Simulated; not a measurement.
This script for vertical energies of changing the electron count of AlClH₃NO, SMILES [NH2][Al]([OH])[Cl] with the program, Python API holds a mistake.

The script reads `alclh3no.xyz`:
```text
7

N    -0.33010    1.33990    0.18590
Al    0.09410   -0.41800   -0.25470
O     1.76080   -1.02100    0.07940
Cl   -1.32340   -1.75670   -1.16290
H    -0.71110    1.81960   -0.72870
H    -1.19860    1.35030    0.81770
H     1.76950   -1.38210    1.01750
```

`ip_alclh3no.py`
```python
# -*- coding: utf-8 -*-
"""Removing and adding an electron on AlClH3NO at fixed geometry."""

import dft as az


def energy(molecule, charge=0, unpaired=0):
    calc = molecule.calculation().basis(gaussian="def2-SVPD").functional("cam_b3lyp")
    if charge:
        calc = calc.charge(charge)
    if unpaired:
        calc = calc.spin("collinear", total=unpaired)
    return calc.run(threads=1, backend="cpu").report["total_energy"]

molecule = az.Crystal.molecule_from_extxyz("alclh3no.xyz")

# total-energy differences at one geometry
parent = energy(molecule, 0, 0)
cation = energy(molecule, 1, 1)
print(f"E(N)   = {parent:.5f} eV")
print(f"E(N-1) = {cation:.5f} eV  (1 unpaired)")
print(f"vertical ionisation energy {cation - parent:.3f} eV")
anion = energy(molecule, -1, 1)
print(f"E(N+1) = {anion:.5f} eV  (1 unpaired)")
print(f"vertical electron affinity {parent - anion:.3f} eV" + ("" if anion < parent else " (unbound in this basis)"))
print(f"fundamental gap IP - EA = {cation + anion - 2 * parent:.3f} eV")
```

```console
$ python ip_alclh3no.py
Traceback (most recent call last):
  File "ip_alclh3no.py", line 18, in <module>
    parent = energy(molecule, 0, 0)
  File "ip_alclh3no.py", line 13, in energy
    return calc.run(threads=1, backend="cpu").report["total_energy"]
           ~~~~~~~~~~~~~~~~~~~~~~~~~~~~~~~~~~~~~~~~~^^^^^^^^^^^^^^^^
KeyError: 'total_energy'
$ echo $?
1
```

What is wrong, and how is it mended?

The fault: the report has no such key (the free energy stands under free_energy_ev). The change:

```diff
--- before
+++ after
@@ -12,3 +12,3 @@
         calc = calc.spin("collinear", total=unpaired)
-    return calc.run(threads=1, backend="cpu").report["total_energy"]
+    return calc.run(threads=1, backend="cpu").report["free_energy_ev"]
```

The mended script runs so:

```console
$ python ip_alclh3no.py
E(N)   = -22700.20197 eV
E(N-1) = -22689.77692 eV  (1 unpaired)
vertical ionisation energy 10.425 eV
E(N+1) = -22700.29660 eV  (1 unpaired)
vertical electron affinity 0.095 eV
fundamental gap IP - EA = 10.330 eV
```

Total energies depend on the basis set; only differences at equal settings carry meaning. The geometry is a force-field or estimated start, not a minimum of this method, and the basis set is short of its limit. All parts are taken at fixed geometry, without zero-point energy. At an unrelaxed start these energies can be a whole eV from those at the minimum, and a small affinity can change sign. It ran for 31 s on 1 thread of Arm Neoverse V2, with other jobs on the host, peak memory 0.45 GiB.
